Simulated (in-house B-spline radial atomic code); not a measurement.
# Ds⁷⁺: ionisation energy by several methods

The task here is to estimate one member of a computed series from the others.

Program: in-house B-spline radial atomic code version 1. Level of theory: scalar-relativistic (X2C), several functionals, spin-polarised, exact exchange averaged over the configuration; spherical all-electron atom at the radial basis limit. These are calculated values, not measurements, unless marked.

### The system

- element: darmstadtium (Z = 110)
- charge: +7
- electrons: 103
- configuration: [Rn] 5f14 6d3
- nucleus: Fermi, rms radius 6.052 fm

The outer shells:

[Rn] 5f14 6d3
```
[Rn] core
5f [↑↓][↑↓][↑↓][↑↓][↑↓][↑↓][↑↓]
6d [↑ ][↑ ][↑ ][  ][  ]
```

Where spins are not typed, each open shell is filled with up spins first.

The configuration is taken from the isoelectronic series, and need not be the lowest at this charge.

Set-up of the first run:

Settings, as recorded:

```ini
Z = 110
electrons = 103.0
configuration = [Rn] 5f14 6d3
hamiltonian = x2c
method = camb3lyp
spin_polarised = True
nucleus = fermi
rms_radius = 6.0522139476378785
mass_number = 282
atomic_mass = 282.166174
speed_of_light = 137.035999084
exact_exchange = averaged over the configuration
```

The run is started by

```sh
python run_scf.py task.json out
```

task.json lists these runs, among others, and the program works through them in turn.

Steps of the session up to this table: CAM-B3LYP, a range-separated hybrid; ωB97X, a range-separated hybrid; HSE06, a range-separated hybrid; r2SCAN0, a global hybrid; B97-1, a global hybrid.

One table of the session follows, with a row left open; its other results are not shown here.

```
   method  ΔSCF (eV)
  r2SCAN0     97.400
    B97-1     97.052
CAM-B3LYP          ?
    ωB97X     96.738
    HSE06     97.216
```

**Question.** Estimate the row for CAM-B3LYP.

As computed: ΔSCF (eV): 97.219. In the column «ΔSCF (eV)» it lies between HSE06 (97.216) and r2SCAN0 (97.400).

Caveats from the session: Relativistic terms that a run leaves out are large in so heavy an atom.

Time and hardware: 5 timed runs behind this took 1.2 to 6.5 s of wall time each (median 4.6 s), on one thread (processor not recorded).
